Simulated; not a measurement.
# VAs2: from a guess to a relaxed structure

The task: take a trial cell of VAs2 to zero force and stress.

Method: DFT PBE, scalar-relativistic, plane waves, PAW.

### 1 The system as given

It takes space group P4/mmm (No. 123, tetragonal). The conventional cell has a = 3.036 Å, b = 3.036 Å, c = 6.265 Å, α = 90.00°, β = 90.00°, γ = 90.00°. V (site symmetry 4/mmm) is surrounded by 8 As at 2.83 Å and 4 V at 3.04 Å. Around As (site symmetry 4mm) lie 1 As at 2.57 Å and 4 V at 2.83 Å.

Structure file:

```
CELL_PARAMETERS angstrom
3.03644 0.00000 0.00000
0.00000 3.03644 0.00000
0.00000 0.00000 6.26493
ATOMIC_POSITIONS crystal
V 0.00000 0.00000 0.00000
As 0.50000 0.50000 0.29500
As 0.50000 0.50000 0.70500
```

A structure generator made this guess: species swapped into a database cell of Ga2Cu (P4/mmm, No. 123), with As on the Ga sites and V on the Cu sites. Its size is a rough estimate.

### 2 A first look at the guess

input.yaml

```yaml
crystal:
  lattice:
    - [3.0364369, 0.0, 0.0]
    - [0.0, 3.0364369, 0.0]
    - [0.0, 0.0, 6.26493153]
  atoms:
    - { symbol: V, position: [0.0, 0.0, 0.0], spin: 2.0 }
    - { symbol: As, position: [0.5, 0.5, 0.29499999] }
    - { symbol: As, position: [0.5, 0.5, 0.70500001] }
basis:
  ecutwfc: 420
kpoints:
  mp_grid: { grid: [6, 6, 4] }
hamiltonian:
  xc: pbe
scf:
  occupations: { method: gaussian, width: 0.1 }
  lower_state_search: "off"
output:
  forces: true
  stress: true
  eigenvalues: true
  populations: true
magnetization:
  spin_polarized: true
```

The run is started by

```sh
> dft run input.yaml --threads 1 --pin off --max-ram 2560MiB --backend cpu --events-out ev --progress --plain --runs-dir out
```

The program printed (excerpt; [...] marks lines left out):

```text
[...]
SCF converged after 14 iterations
Magnetization: 2.0148 μB (22.5074 up, 20.4926 down)
Absolute magnetization: 2.1507 μB (∫|ρ↑−ρ↓|, with the PAW one-centre terms)
Spin contamination: 0.0798 ħ² per cell (⟨S²⟩ above its minimum at these occupations)
Per-site moments (μB) at R_I (Å): [(1.7600612592213285, 1.1685951336662896), (0.005968928972672586, 1.0595565966969354), (0.005968928972672555, 1.0595565966969354)]
Free energy (F): -12624.180946 eV
[...]
E sigma→0 (E₀):  -12624.175374 eV
Entropy (-TS):   -0.011143 eV (-3.714 meV/atom)
Fermi energy:    12.005371 eV
[...]
--- Forces (eV/Å), atoms counted from 1 ---
  atom   1  V     -0.00000000     0.00000000     0.00000000
  atom   2  As     0.00000000     0.00000000    -2.07815365
  atom   3  As     0.00000000     0.00000000     2.07815365
[...]
--- Stress (GPa, compression-positive) ---
       -4.830606       0.000000       0.000000
        0.000000      -4.830606       0.000000
        0.000000       0.000000     -10.118283
  P = ⅓ Tr σ = -6.5932 GPa (-65.932 kbar)
--- Band table (eV; the first three rows and the last of 60) ---
[...]
--- Löwdin populations: 3 sites ---
  site symbol       q [e]    m [muB]
     0      V     12.4403     2.0081
     1     As     15.1826    -0.0134
     2     As     15.1826    -0.0134
  spilling = 0.004523 (of n_electrons = 43.000000)
```

Run time: 9.1 s. Hardware: 1 thread of Arm Neoverse V1, shared host; peak memory 0.38 GiB.

By site:

```csv
atom,moment in the atom's sphere (μB),Löwdin electrons
V1,1.76,12.44
As2,0.01,15.18
As3,0.01,15.18
```

The Löwdin counts miss 0.19 of the 43 electrons, which the atomic orbitals do not span, so they are no charges.

Read-out: pressure -6.6 GPa, largest force 2.08 eV/Å, gap on this mesh none (metal). A cheap, loose relaxation comes first.

### 3 A loose first relaxation

Edit input.yaml of step 2 so:

```diff
@@ -25 +25,6 @@
   spin_polarized: true
+relax:
+  adjacent_minimum: "off"
+  f_tol: 0.04
+  max_steps: 70
+  cell: { stress_tol: 0.4 }
```

The run is started by

```sh
> dft run input.yaml --threads 1 --pin off --max-ram 2560MiB --backend cpu --events-out ev --progress --plain --runs-dir out
```

The program printed:

```text
Warning: RAYON_NUM_THREADS=1 ignored (pool sized by the plan → 1); use --threads N
Engine: dft, aarch64-unknown-linux-gnu
Pseudopotentials: kind: paw
Pseudopotential: V, paw, valence charge 13, recommended cutoff 420 eV (normal), V.paw
Pseudopotential: As, paw, valence charge 15, recommended cutoff 420 eV (normal), As.paw
Functional definition: PBE
  parameter kappa = 0.804
  parameter beta = 0.06672455060314922
  exchange = pbe_x(kappa = kappa, mu = beta*pi^2/3)
  correlation = pbe_c(beta = beta)
Crystal: 3 atoms, lattice volume = 57.762 Å³
Basis set: ecut = 420 eV, 1117 PW (Γ), exchange–correlation on 48×48×90 points (8 copies of the dense FFT grid, shifted against one another)
Bands: 27, of which v1, the nominal top of the filled ones, is band 22 counted from 1 (21 counted from 0)
Symmetry: 16 space group operations
Space group: P4/mmm (ITA 123), of the structure as read, at distance tolerance 3.9e-5 Å
Magnetic group: BNS 123.339 (UNI 999), of the structure as read, at distance tolerance 3.9e-5 Å
k-points: 30 of 144
Non-local potential: V, projectors of the file, l = 0: 3, l = 1: 2, l = 2: 3, l = 3: 1
Non-local potential: As, projectors of the file, l = 0: 2, l = 1: 2, l = 2: 3, l = 3: 1
PAW form: soft (Blöchl's): semilocal exchange-correlation on the pseudo side does not see the compensation charge
PAW one-centre angular grid: V, 590 points (default); XC on 64 Gauss nodes
PAW one-centre angular grid: As, 590 points (default); XC on 64 Gauss nodes
Initial density: superposition of atomic densities (chi_scale 0.1, normalization cell)
Starting moments: Σ|m| = 2 μB on 1 of 3 sites
Initial wavefunctions: pseudopotential atomic-orbital guess
Functional: x = pbe(κ = 0.804, μ = 0.2195149727645171), c = pbe(β = 0.06672455060314922)
SCF iter   1: F=—  HF=-12624.768117 eV  |F-HF|=—  |Δ(HF+E_count)|=         —  Δρ=3.49e-2 (↑3.03e-2 ↓3.49e-2)  dr2=7.79e0  dr2_m=6.77e-2  M=2.080 μB ∫|m|=2.204 μB  β_m=1.00  ethr=3.10e-3  ⟨swp⟩=4.2  Hψ=5634  notcnv=0
preconditioner: auto → Kerker (q_TF=auto, 2.597 Å⁻¹)  [metal: Δε(μ)=0.032 eV  Ē_g=6.611 eV  σ=0.100 eV  W_gap=0.18  n_scr=16 (ndim 8)  ℏωp=18.9 eV  f_vac=0.001  D(μ)=1.83/eV (n_scr^D=16)]
spin=Collinear: Kerker preconditioning applied to the charge; magnetization (m = ρ↑ − ρ↓) channel mixes plain (no charge-response kernel on spin).
SCF iter   2: F=—  HF=-12624.461513 eV  |F-HF|=—  |Δ(HF+E_count)|=   3.07e-1  Δρ=2.01e-2 (↑2.01e-2 ↓9.45e-3)  dr2=1.11e0  dr2_m=4.74e-2  M=1.892 μB ∫|m|=2.046 μB  β_m=0.30  ethr=3.10e-3  ⟨swp⟩=2.1  Hψ=2486  notcnv=0  defer=50
SCF iter   3: F=—  HF=-12624.351025 eV  |F-HF|=—  |Δ(HF+E_count)|=   1.10e-1  Δρ=9.97e-3 (↑9.97e-3 ↓8.21e-3)  dr2=9.61e-1  dr2_m=9.10e-3  M=1.951 μB ∫|m|=2.115 μB  β_m=0.30  ethr=2.59e-3  ⟨swp⟩=2.0  Hψ=1864  notcnv=0  defer=51
SCF iter   4: F=—  HF=-12624.187738 eV  |F-HF|=—  |Δ(HF+E_count)|=   1.63e-1  Δρ=4.32e-3 (↑4.29e-3 ↓4.32e-3)  dr2=3.47e-2  dr2_m=3.45e-3  M=2.002 μB ∫|m|=2.130 μB  β_m=1.00  ethr=2.23e-3  ⟨swp⟩=2.0  Hψ=2200  notcnv=0  defer=51
SCF iter   5: F=—  HF=-12624.187006 eV  |F-HF|=—  |Δ(HF+E_count)|=   7.32e-4  Δρ=2.75e-3 (↑2.75e-3 ↓2.61e-3)  dr2=2.41e-2  dr2_m=1.62e-4  M=2.018 μB ∫|m|=2.150 μB  β_m=1.00  ethr=8.06e-5  ⟨swp⟩=2.1  Hψ=2286  notcnv=0  defer=48
SCF iter   6: F=—  HF=-12624.183167 eV  |F-HF|=—  |Δ(HF+E_count)|=   3.84e-3  Δρ=2.72e-3 (↑2.72e-3 ↓1.06e-3)  dr2=1.51e-2  dr2_m=5.38e-4  M=2.027 μB ∫|m|=2.177 μB  β_m=1.00  ethr=5.60e-5  ⟨swp⟩=2.0  Hψ=2289  notcnv=0  defer=49
SCF iter   7: F=—  HF=-12624.181224 eV  |F-HF|=—  |Δ(HF+E_count)|=   1.94e-3  Δρ=9.45e-4 (↑9.08e-4 ↓9.45e-4)  dr2=2.43e-3  dr2_m=1.64e-5  M=2.025 μB ∫|m|=2.174 μB  β_m=1.00  ethr=3.50e-5  ⟨swp⟩=1.2  Hψ=1667  notcnv=0  defer=48
SCF iter   8: F=—  HF=-12624.180958 eV  |F-HF|=—  |Δ(HF+E_count)|=   2.66e-4  Δρ=9.16e-4 (↑9.16e-4 ↓1.96e-4)  dr2=6.59e-4  dr2_m=1.04e-4  M=2.022 μB ∫|m|=2.165 μB  β_m=0.30  ethr=5.66e-6  ⟨swp⟩=2.0  Hψ=2847  notcnv=0  defer=48
Mixer restart at iter 8: flushing history
spin-set hold released at iteration 8 (site moments contracting): the magnetisation degrees of freedom join the quasi-Newton model from the next iteration; the mixer history was flushed
SCF iter   9: F=—  HF=-12624.180857 eV  |F-HF|=—  |Δ(HF+E_count)|=   1.01e-4  Δρ=4.25e-4 (↑4.25e-4 ↓2.46e-4)  dr2=5.43e-5  dr2_m=4.46e-5  M=2.021 μB ∫|m|=2.165 μB  β_m=0.51  ethr=1.53e-6  ⟨swp⟩=2.6  Hψ=2708  notcnv=0  defer=48
SCF iter  10: F=—  HF=-12624.180956 eV  |F-HF|=—  |Δ(HF+E_count)|=   9.93e-5  Δρ=9.56e-4 (↑9.56e-4 ↓8.82e-5)  dr2=7.62e-4  dr2_m=1.18e-4  M=2.017 μB ∫|m|=2.156 μB  β_m=0.51  ethr=1.26e-7  ⟨swp⟩=2.0  Hψ=2886  notcnv=0  defer=48
SCF iter  11: F=—  HF=-12624.180933 eV  |F-HF|=—  |Δ(HF+E_count)|=   2.38e-5  Δρ=1.94e-4 (↑1.94e-4 ↓1.80e-4)  dr2=5.20e-6  dr2_m=1.74e-5  M=2.017 μB ∫|m|=2.156 μB  β_m=0.60  ethr=1.26e-7  ⟨swp⟩=2.0  Hψ=2845  notcnv=0  defer=48
SCF iter  12: F=—  HF=-12624.180942 eV  |F-HF|=—  |Δ(HF+E_count)|=   9.74e-6  Δρ=1.02e-4 (↑8.59e-5 ↓1.02e-4)  dr2=3.40e-6  dr2_m=4.34e-6  M=2.016 μB ∫|m|=2.154 μB  β_m=0.80  ethr=1.21e-8  ⟨swp⟩=2.2  Hψ=2616  notcnv=0  defer=48
SCF iter  13: F=—  HF=-12624.180946 eV  |F-HF|=—  |Δ(HF+E_count)|=   3.51e-6  Δρ=2.97e-5 (↑2.97e-5 ↓2.14e-5)  dr2=2.88e-6  dr2_m=3.18e-8  M=2.015 μB ∫|m|=2.152 μB  β_m=0.78  ethr=7.92e-9  ⟨swp⟩=2.0  Hψ=2865  notcnv=0  defer=48
iter 14 did not close the SCF: its close was put off until two iterations running show no level that it waits for move by more than its bar (scf_convergence_deferred on its scf_iter line)
SCF iter  14: F=-12624.180946 eV  HF=-12624.180946 eV  |F-HF|=1.41e-8  |Δ(HF+E_count)|=   9.13e-8  Δρ=5.94e-6 (↑5.94e-6 ↓3.95e-6)  dr2=7.05e-8  dr2_m=5.08e-9  M=2.015 μB ∫|m|=2.151 μB  β_m=0.89  ethr=2.33e-10  ⟨swp⟩=5.7  Hψ=5689  notcnv=0
iter 15 did not close the SCF: its close was put off until two iterations running show no level that it waits for move by more than its bar (scf_convergence_deferred on its scf_iter line)
SCF iter  15: F=-12624.180946 eV  HF=-12624.180946 eV  |F-HF|=4.49e-9  |Δ(HF+E_count)|=   9.69e-9  Δρ=1.80e-6 (↑1.62e-6 ↓1.80e-6)  dr2=1.16e-8  dr2_m=1.27e-10  M=2.015 μB ∫|m|=2.151 μB  β_m=0.93  ethr=1.64e-10  ⟨swp⟩=2.0  Hψ=4776  notcnv=0
SCF iter  16: F=-12624.180946 eV  HF=-12624.180946 eV  |F-HF|=3.06e-8  |Δ(HF+E_count)|=   1.58e-9  Δρ=4.80e-6 (↑4.80e-6 ↓9.52e-7)  dr2=3.46e-8  dr2_m=2.18e-9  M=2.015 μB ∫|m|=2.151 μB  ethr=2.69e-11  ⟨swp⟩=1.1  Hψ=4729  notcnv=0
SCF 1 converged in 16 iterations: F = -12624.180946 eV  dr2 = 3.46e-8
relax step   1: F+E_penalty+E_count = -12624.18094580 eV  Δ(F+E_penalty+E_count) = +0.000e0 eV  max|allowed force component| = 2.078e0 eV/Å  Δτ_max = 0.0000 Å  P = -6.593 GPa  Ω = 57.762 Å³  (16 SCF iters, dr2 threshold 1.00e-7 eV, accepted)
[... from here on, the SCF cycles and remarks between the steps are left out ...]
relax step   2: F+E_penalty+E_count = -12624.79551954 eV  Δ(F+E_penalty+E_count) = -6.146e-1 eV  max|allowed force component| = 7.516e-1 eV/Å  Δτ_max = 0.1611 Å  P = -1.232 GPa  Ω = 54.133 Å³  energy of the carried Pulay correction = +7.205e-4 eV  (17 SCF iters, dr2 threshold 3.00e-7 eV, accepted)
relax step   3: F+E_penalty+E_count = -12625.04378325 eV  Δ(F+E_penalty+E_count) = -2.483e-1 eV  max|allowed force component| = 5.848e-2 eV/Å  Δτ_max = 0.1042 Å  P = +0.462 GPa  Ω = 53.834 Å³  energy of the carried Pulay correction = +7.818e-4 eV  (12 SCF iters, dr2 threshold 3.00e-7 eV, accepted)
relax step   4: F+E_penalty+E_count = -12625.06477276 eV  Δ(F+E_penalty+E_count) = -2.099e-2 eV  max|allowed force component| = 7.036e-1 eV/Å  Δτ_max = 0.0304 Å  P = +1.210 GPa  Ω = 53.607 Å³  energy of the carried Pulay correction = +8.287e-4 eV  (9 SCF iters, dr2 threshold 3.00e-7 eV, accepted)
relax step   5: F+E_penalty+E_count = -12625.09368562 eV  Δ(F+E_penalty+E_count) = -2.891e-2 eV  max|allowed force component| = 1.073e-2 eV/Å  Δτ_max = 0.0390 Å  P = -0.624 GPa  Ω = 53.859 Å³  energy of the carried Pulay correction = +7.768e-4 eV  (9 SCF iters, dr2 threshold 3.00e-7 eV, accepted)
relax step   6: F+E_penalty+E_count = -12625.09889909 eV  Δ(F+E_penalty+E_count) = -5.213e-3 eV  max|allowed force component| = 6.840e-2 eV/Å  Δτ_max = 0.0011 Å  P = -0.225 GPa  Ω = 53.536 Å³  energy of the carried Pulay correction = +8.435e-4 eV  (8 SCF iters, dr2 threshold 3.00e-7 eV, accepted)
relax step   7: F+E_penalty+E_count = -12625.09998347 eV  Δ(F+E_penalty+E_count) = -1.084e-3 eV  max|allowed force component| = 5.064e-2 eV/Å  Δτ_max = 0.0078 Å  P = +0.057 GPa  Ω = 53.197 Å³  energy of the carried Pulay correction = +9.139e-4 eV  (8 SCF iters, dr2 threshold 2.92e-7 eV, accepted)
relax step   8: F+E_penalty+E_count = -12625.10075199 eV  Δ(F+E_penalty+E_count) = -7.685e-4 eV  max|allowed force component| = 4.509e-2 eV/Å  Δτ_max = 0.0092 Å  P = -0.020 GPa  Ω = 53.010 Å³  energy of the carried Pulay correction = +9.529e-4 eV  (8 SCF iters, dr2 threshold 1.60e-7 eV, accepted)
relax step   9: F+E_penalty+E_count = -12624.89585542 eV  Δ(F+E_penalty+E_count) = +2.049e-1 eV  max|allowed force component| = 2.005e0 eV/Å  Δτ_max = 0.1296 Å  P = +4.044 GPa  Ω = 50.035 Å³  energy of the carried Pulay correction = +1.592e-3 eV  (11 SCF iters, dr2 threshold 1.27e-7 eV, rejected (line search))
relax step  10: F+E_penalty+E_count = -12625.10099646 eV  Δ(F+E_penalty+E_count) = -2.445e-4 eV  max|allowed force component| = 4.196e-2 eV/Å  Δτ_max = 0.0031 Å  P = -0.083 GPa  Ω = 52.977 Å³  energy of the carried Pulay correction = +9.598e-4 eV  (12 SCF iters, accepted)
relax step  11: F+E_penalty+E_count = -12625.03096698 eV  Δ(F+E_penalty+E_count) = +7.003e-2 eV  max|allowed force component| = 1.085e0 eV/Å  Δτ_max = 0.0976 Å  P = -0.119 GPa  Ω = 51.613 Å³  energy of the carried Pulay correction = +1.249e-3 eV  (10 SCF iters, dr2 threshold 1.10e-7 eV, rejected (line search))
relax step  12: F+E_penalty+E_count = -12625.10222449 eV  Δ(F+E_penalty+E_count) = -1.228e-3 eV  max|allowed force component| = 5.208e-2 eV/Å  Δτ_max = 0.0106 Å  P = -0.047 GPa  Ω = 52.714 Å³  energy of the carried Pulay correction = +1.015e-3 eV  (10 SCF iters, accepted)
relax step  13: F+E_penalty+E_count = -12625.10258783 eV  Δ(F+E_penalty+E_count) = -3.633e-4 eV  max|allowed force component| = 2.130e-2 eV/Å  Δτ_max = 0.0047 Å  P = -0.076 GPa  Ω = 52.640 Å³  energy of the carried Pulay correction = +1.031e-3 eV  (7 SCF iters, dr2 threshold 1.70e-7 eV, accepted)
relax step  14: F+E_penalty+E_count = -12625.10197880 eV  Δ(F+E_penalty+E_count) = +6.090e-4 eV  max|allowed force component| = 2.166e-2 eV/Å  Δτ_max = 0.0000 Å  P = -0.063 GPa  Ω = 52.640 Å³  stress off target by 2.67e-1 GPa  SCF on the basis re-selected at this cell (its energy is not comparable with the rows above)  (6 SCF iters)
basis re-selected at this cell: Δ(F+E_penalty+E_count) = +6.090e-4 eV, ΔP = +0.013 GPa vs the last step (what re-selecting the basis moved, of the pressure what is left beyond the Pulay correction that the steps carried, after the strain that the cell walked since its last selection, with what the two solves' SCF thresholds leave and, on support functions, any second-order correction that the steps lacked; it is no measure of the basis error at this ecutwfc). The dense FFT grid was sized anew with the basis: this SCF ran on 24×24×36 points, the steps before it on 24×24×45, so part of this shift can come from that change (see relax.cell in the input reference). This SCF's stress stands 2.67e-1 GPa from its target on what of the cell is left free (relax.cell.stress_tol is 4.00e-1 GPa) and its largest allowed force component is 2.17e-2 eV/Å (relax.f_tol is 4.00e-2 eV/Å): within both
SCF converged after 6 iterations
Magnetization: 0.6313 μB (21.8157 up, 21.1843 down)
Absolute magnetization: 0.7208 μB (∫|ρ↑−ρ↓|, with the PAW one-centre terms)
Spin contamination: 0.0291 ħ² per cell (⟨S²⟩ above its minimum at these occupations)
Per-site moments (μB) at R_I (Å): [(0.5547083507617794, 1.0798053428478123), (-0.012728265031165384, 1.0598452620047227), (-0.012728265031165458, 1.0598452620047227)]
Free energy (F): -12625.101979 eV
Harris-Foulkes:  -12625.101979 eV  (|F-HF|=1.95e-10)
Internal energy: -12625.094114 eV  (E = F + TS)
E sigma→0 (E₀):  -12625.098046 eV
Entropy (-TS):   -0.007865 eV (-2.622 meV/atom)
Fermi energy:    13.226953 eV
--- Per-component energies (eV) ---
  E_band       = -580.562364
  E_kinetic    = 544.043255
  E_local      = -4311.137723  (includes V_loc(G=0)·N_el)
  E_nonlocal   = -1384.867305
  E_hartree    = 2316.150280
  E_xc         = -289.703362
  E_vxc        = -325.042663  (∫ρ·V_xc dr)
  E_paw        = -4784.454456  (= ΣΔE_a)
  E_vpaw       = 264.140605  (= ΣTr[D̂ρ^β])
  E_aug_tail   = 0.000279  (compensation charges beyond the density's cutoff)
  E_ewald      = -4715.125082
  E_smearing   = -0.007865  (= −TS)
  E_closure    = 0.000000  (closes the sum)
  Σ components = -12625.101979   (vs F -12625.101979, Δ=0.00e0)
--- Forces (eV/Å), atoms counted from 1 ---
  atom   1  V      0.00000000    -0.00000000     0.00000000
  atom   2  As     0.00000000     0.00000000     0.02165587
  atom   3  As     0.00000000     0.00000000    -0.02165587
  max |Σ_I F_I| component: 3.47e-18 eV/Å
--- Stress (GPa, compression-positive) ---
        0.038737       0.000000       0.000000
        0.000000       0.038737       0.000000
        0.000000       0.000000      -0.266798
  P = ⅓ Tr σ = -0.0631 GPa (-0.631 kbar)
--- Band table (eV; the first three rows and the last of 60) ---
  k-point 0 ↑: bands = ["-51.2412", "-25.1628", "-25.0507", "-25.0507", "-22.7070", "-22.6382", "-22.6382", "-22.6080", "-22.6080", "-22.5966", "-22.5918", "-22.5906", "-22.5829", "-22.5791", "-0.9906", "2.7608", "6.1654", "11.3995", "12.4906", "12.4906", "13.1437", "13.6995", "13.6995", "13.8023", "18.3534", "18.4883", "18.4883"]
[... 3 lines left out ...]
--- Relaxed structure (13 steps of the walk, 11 accepted, 1 SCFs on fresh bases) ---
  F+E_penalty+E_count = -12625.10197880 eV   max|allowed force component| = 2.166e-2 eV/Å   (the final SCF, on the basis selected at the relaxed cell)
  cell:  # Å, volume = 52.6402 Å³
    - [3.1369364112136005, -8.509662245042501e-34, 0.0]
    - [5.105797347025501e-34, 3.1369364112136005, 0.0]
    - [0.0, 0.0, 5.349408329412347]
  atoms:
    - { symbol: V, position: [8.852361624508968e-35, -2.378523753104217e-35, 0.0] }
    - { symbol: As, position: [0.5, 0.5, 0.2598499040391607] }
    - { symbol: As, position: [0.5, 0.5, 0.7401500959608394] }
--- Löwdin populations: 3 sites ---
  site symbol       q [e]    m [muB]
     0      V     12.5370     0.6827
     1     As     15.1273    -0.0327
     2     As     15.1273    -0.0327
  spilling = 0.004847 (of n_electrons = 43.000000)
```

It took 1.8 min on 1 thread of Arm Neoverse V1, shared host; peak memory 0.39 GiB.

The steps of the relaxation:

```csv
step,energy from step 1 (eV/cell),largest force component (eV/Å),pressure (GPa),volume (Å³)
1,0.0000,2.0782,-6.59,57.76
2,-0.6146,0.7516,-1.23,54.13
3,-0.8628,0.0585,0.46,53.83
4,-0.8838,0.7036,1.21,53.61
5,-0.9127,0.0107,-0.62,53.86
6,-0.9180,0.0684,-0.22,53.54
7,-0.9190,0.0506,0.06,53.20
8,-0.9198,0.0451,-0.02,53.01
9,-0.7149,2.0049,4.04,50.03
10,-0.9200,0.0420,-0.08,52.98
11,-0.8500,1.0849,-0.12,51.61
12,-0.9213,0.0521,-0.05,52.71
13,-0.9216,0.0213,-0.08,52.64
14,-0.9210,0.0217,-0.06,52.64
```

Step 1 is the start. Step 14 repeats the geometry before it on a plane-wave basis chosen anew for that cell, so its energy need not be comparable with the rows above. Steps 9, 11 were tried and not accepted.

|  | before | after | change |
| --- | --- | --- | --- |
| a (Å) | 3.036 | 3.137 | +3.3 % |
| b (Å) | 3.036 | 3.137 | +3.3 % |
| c (Å) | 6.265 | 5.349 | -14.6 % |
| volume (Å³/atom) | 19.25 | 17.55 | -8.9 % |
| shortest distance (Å) | 2.569 | 2.569 | 0.0 % |
| space group (0.01 Å) | P4/mmm | P4/mmm | same |

The run keeps the 16 symmetry operations of the start, so it could not have lowered the symmetry.

Per atom:

```csv
atom,moment in the atom's sphere (μB),Löwdin electrons
V1,0.55,12.54
As2,-0.01,15.13
As3,-0.01,15.13
```

The Löwdin counts miss 0.21 of the 43 electrons, which the atomic orbitals do not span, so they are no charges.

[end of part 1 of 2]
